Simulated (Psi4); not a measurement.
# SbCl2 (SMILES [Cl][Sb][Cl]): levels of theory compared

Wanted: a comparison of 4 runs (UHF/STO-3G, UPBE0/def2-SVP, U-revPBE0-D4/def2-QZVPP, U-revPBE0/def2-QZVPP) of SbCl2. 

The results are computed with Psi4 1.11.

2 further runs of the same task are left out: 1 that didn't finish, 1 set aside as unsound or not needed.

## Step 1: The system as given

The species is SbCl2 (3 atoms), meant as a doublet with charge 0. SMILES: `[Cl][Sb][Cl]`. The coordinates come from a PBE0-D4/def2-TZVP relaxation.

Bond lengths: Cl1–Sb2 2.337 Å, Sb2–Cl3 2.337 Å. Angles: Cl1–Sb2–Cl3 98.6°.

## Step 2: Energy and gradient at UHF/STO-3G (run 1)

File cl2sb.py:

```python
import psi4

psi4.set_memory(1600000000)
psi4.set_num_threads(1)
psi4.set_output_file('psi4.out', False)

mol = psi4.geometry("""
0 2
Cl     1.049100     1.312300     0.708100
Sb    -0.817500     0.443300    -0.396700
Cl    -0.242500    -1.820400    -0.324700
units angstrom
symmetry c1
no_reorient
no_com
""")

options = {'reference': 'uhf', 'puream': True, 'e_convergence': 1e-09, 'd_convergence': 1e-08, 'scf_type': 'pk', 'maxiter': 200}
psi4.set_options(options)

e_tot, wfn = psi4.gradient('hf/STO-3G', return_wfn=True)
psi4.oeprop(wfn, 'DIPOLE', 'MAYER_INDICES', 'QUADRUPOLE', title='HF')
print('gradient / Eh bohr^-1')
print(e_tot.np.round(6))
print(f'energy = {wfn.energy():.10f} Eh')
```

Launch:

```
$ python cl2sb.py
```

psi4.out:

```text
[...]
  Running in c1 symmetry.
[...]
  Nuclear repulsion =  435.863840376089342
[...]
  Multiplicity = 2
[...]
  Nalpha       = 43
  Nbeta        = 42
[...]
    Number of basis functions: 45
[...]
   @UHF iter   1: -7160.56109571814341   -2.80685e+00   5.87235e-03 DIIS/ADIIS
[...]
   @UHF iter  11: -7160.62085724498047    3.63798e-12   4.35611e-09 DIIS
[...]
   @S^2 Observed:                7.565935537E-01
[...]
  @UHF Final Energy: -7160.62085724498047
   => Energetics <=
    Nuclear Repulsion Energy =            435.8638403760893425
    One-Electron Energy =              -10760.4736996373376314
    Two-Electron Energy =                3163.9890020162688415
    Total Energy =                      -7160.6208572449795611
  UHF NO Occupations:
  HONO-2 :   41  A 1.9991479
  HONO-1 :   42  A 1.9975520
[...]
  -Total Gradient:
     Atom            X                  Y                   Z
    ------   -----------------  -----------------  -----------------
       1       -0.006745956106     0.001687725173    -0.003480978325
       2        0.012042368855    -0.006865024035     0.005805638820
       3       -0.005296413243     0.005177299362    -0.002324660693
[...]
```

Standard output:

```text
gradient / Eh bohr^-1
[[-0.006746  0.001688 -0.003481]
 [ 0.012042 -0.006865  0.005806]
 [-0.005296  0.005177 -0.002325]]
energy = -7160.6208572450 Eh
```

It took 2.4 s on 1 thread of Intel Xeon 6975P-C (Granite Rapids), shared host; peak memory 0.19 GiB.

## Step 3: Energy and gradient at UPBE0/def2-SVP (core potential) (run 2)

File calc.in:

```
memory 1600 MB

molecule m {
  0 2
  Cl     1.049100     1.312300     0.708100
  Sb    -0.817500     0.443300    -0.396700
  Cl    -0.242500    -1.820400    -0.324700
  symmetry c1
}

set {
  basis def2-SVP
  reference uks
  puream true
  e_convergence 1e-09
  d_convergence 1e-08
  scf_type pk
  dft_radial_points 99
  dft_spherical_points 590
  maxiter 200
}

e, wfn = gradient('pbe0', return_wfn=True)
```

Launch:

```
$ psi4 -i calc.in -o calc.out -n 1
```

calc.out:

```text
[...]
    !!!  WARNING: ECP capability is in beta. Please check occupations closely.  !!!
[...]
  Running in c1 symmetry.
[...]
  Nuclear repulsion =  220.268165567323024
[...]
  Multiplicity = 2
[...]
  Nalpha       = 29
  Nbeta        = 28
[...]
    Number of basis functions: 62
[...]
   @UKS iter   1: -1160.07406661189930   -1.63167e+00   5.16845e-03 ADIIS/DIIS
[...]
   @UKS iter  12: -1160.12393519738634   -4.54747e-12   5.58889e-09 DIIS
[...]
   @S^2 Observed:                7.531675160E-01
[...]
  @UKS Final Energy: -1160.12393519738634
   => Energetics <=
    Nuclear Repulsion Energy =            220.2681655673230239
    One-Electron Energy =               -2129.8654221966316982
    Two-Electron Energy =                 806.7424962276261340
    DFT Exchange-Correlation Energy =     -57.2691747957034423
    Empirical Dispersion Energy =           0.0000000000000000
    VV10 Nonlocal Energy =                  0.0000000000000000
    Total Energy =                      -1160.1239351973861176
[...]
  -Total Gradient:
     Atom            X                  Y                   Z
    ------   -----------------  -----------------  -----------------
       1       -0.009029000974    -0.004259347093    -0.000000000021
       2        0.010787752475    -0.005570225747    -0.000000000009
       3       -0.001736106677     0.009817846398     0.000000000030
[...]
```

It took 9.6 s on 1 thread of Intel Xeon 6975P-C (Granite Rapids), shared host; peak memory 0.46 GiB.

## Step 4: A single-point energy at U-revPBE0-D4/def2-QZVPP (density fitting, core potential) (run 3)

File calc.inp:

```
memory 1.6 GB

molecule {
  0 2
  Cl     1.98251168     2.47988759     1.33811507
  Sb    -1.54485111     0.83771559    -0.74965435
  Cl    -0.45825859    -3.44005744    -0.61359407
  units au
  no_reorient
  no_com
}

set {
  basis     def2-QZVPP
  reference uks
  scf_type  mem_df
}

e, wfn = energy('revpbe0-d4', return_wfn=True)
```

Launch:

```
$ psi4 -i calc.inp -o calc.out -n 1
```

calc.out:

```text
[...]
    !!!  WARNING: ECP capability is in beta. Please check occupations closely.  !!!
[...]
  Running in c1 symmetry.
[...]
  Nuclear repulsion =  220.268165577487707
[...]
  Multiplicity = 2
[...]
  Nalpha       = 29
  Nbeta        = 28
[...]
    Number of basis functions: 222
[...]
   @DF-UKS iter   1: -1160.16801159040574   -1.06998e+00   4.94524e-03 ADIIS/DIIS
[...]
   @DF-UKS iter   9: -1160.68877544323777   -1.01041e-07   9.14993e-07 DIIS
[...]
   @S^2 Observed:                7.548583107E-01
[...]
  @DF-UKS Final Energy: -1160.68877544323777
   => Energetics <=
    Nuclear Repulsion Energy =            220.2681655774877072
    One-Electron Energy =               -2130.3061953382734828
    Two-Electron Energy =                 806.8135773862680935
    DFT Exchange-Correlation Energy =     -57.4548465672182900
    Empirical Dispersion Energy =          -0.0094765015018551
    VV10 Nonlocal Energy =                  0.0000000000000000
    Total Energy =                      -1160.6887754432377733
[...]
 Multipole Moments:
 ------------------------------------------------------------------------------------
     Multipole            Electronic (a.u.)      Nuclear  (a.u.)        Total (a.u.)
 ------------------------------------------------------------------------------------
 L = 1.  Multiply by 2.5417464519 to convert [e a0] to [Debye]
 Dipole X            :          8.8313316           -9.6192730           -0.7879414
 Dipole Y            :         -2.4947111            2.9445711            0.4498600
 Dipole Z            :          4.5453931           -4.9251930           -0.3797999
 Magnitude           :                                                    0.9836024
[...]
```

Wall time 12 s (1 thread of Intel Xeon 6975P-C (Granite Rapids), shared host); peak memory 0.7 GiB.

## Step 5: The energy at U-revPBE0/def2-QZVPP (density fitting, core potential) (run 4)

File job.dat:

```
memory 1.6 GB

molecule {
  0 2
  Cl
  Sb 1 r2
  Cl 2 r3 1 a3

  r2 = 2.336651
  r3 = 2.336696
  a3 = 98.57713
  no_reorient
  no_com
}

set {
  basis     def2-QZVPP
  reference uks
  scf_type  mem_df
}

result, w = energy("revpbe0", return_wfn=True)
print_variables()
```

Launch:

```
$ psi4 -n 1 job.dat job.out
```

job.out:

```text
[...]
    !!!  WARNING: ECP capability is in beta. Please check occupations closely.  !!!
[...]
  Running in cs symmetry.
[...]
  Nuclear repulsion =  220.268168412863190
[...]
  Multiplicity = 2
[...]
  Nalpha       = 29
  Nbeta        = 28
[...]
    Number of basis functions: 222
[...]
   @DF-UKS iter   1: -1160.14673781665761   -1.05530e+00   6.74851e-03 ADIIS/DIIS
[...]
   @DF-UKS iter   9: -1160.67929895015504   -1.02167e-07   8.60826e-07 DIIS
[...]
   @S^2 Observed:                7.548583894E-01
[...]
  @DF-UKS Final Energy: -1160.67929895015504
   => Energetics <=
    Nuclear Repulsion Energy =            220.2681684128631900
    One-Electron Energy =               -2130.3062426457295260
    Two-Electron Energy =                 806.8136227019789430
    DFT Exchange-Correlation Energy =     -57.4548474192674448
    Empirical Dispersion Energy =           0.0000000000000000
    VV10 Nonlocal Energy =                  0.0000000000000000
    Total Energy =                      -1160.6792989501550437
[...]
 Multipole Moments:
 ------------------------------------------------------------------------------------
     Multipole            Electronic (a.u.)      Nuclear  (a.u.)        Total (a.u.)
 ------------------------------------------------------------------------------------
 L = 1.  Multiply by 2.5417464519 to convert [e a0] to [Debye]
 Dipole X            :        -29.3696762           28.6239258           -0.7457503
 Dipole Y            :        -25.2714583           24.6298437           -0.6416146
 Dipole Z            :          0.0000000            0.0000000            0.0000000
 Magnitude           :                                                    0.9837748
[...]
```

Run time: 12 s. Hardware: 1 thread of Intel Xeon 6975P-C (Granite Rapids), shared host; peak memory 0.7 GiB.

## Step 6: Overview of the runs

```tsv
run	level	core potential	integration grid	energy (Eh)	dipole moment (D)	HOMO energy (eV)	LUMO energy (eV)	wall time
1	UHF/STO-3G	none	–	-7160.620857	2.87	-7.36	2.46	2.4 s
2	UPBE0/def2-SVP (core potential)	def2	99 radial × 590 angular	-1160.123935	2.64	-6.18	-3.22	9.6 s
3	U-revPBE0-D4/def2-QZVPP (density fitting, core potential)	def2	75 radial × 302 angular	-1160.688775	2.50	-6.34	-3.24	12 s
4	U-revPBE0/def2-QZVPP (density fitting, core potential)	def2	75 radial × 302 angular	-1160.679299	2.50	-6.34	-3.24	12 s
```

## Step 7: Outcome

```
                                 quantity           value
                      run 4: total energy  -1160.67930 Eh
                     run 4: dipole moment          2.50 D
run 4: HOMO energy (highest over α and β)        -6.34 eV
 run 4: LUMO energy (lowest over α and β)        -3.24 eV
                              run 4: ⟨S²⟩           0.755
```

In words: The dipole moment (its size) runs from 2.50 D (U-revPBE0-D4/def2-QZVPP) to 2.87 D (UHF/STO-3G). The two ends differ in method and basis and core potential. Totals of different functionals can't be ranked against each other. Some runs of one species differ in core potentials or relativity; totals across that change don't compare. In run 1 the basis is minimal, so the values are rough. In run 1 relativity is left out where basis or elements ask for it. All runs together took 36 s, the longest 12 s.
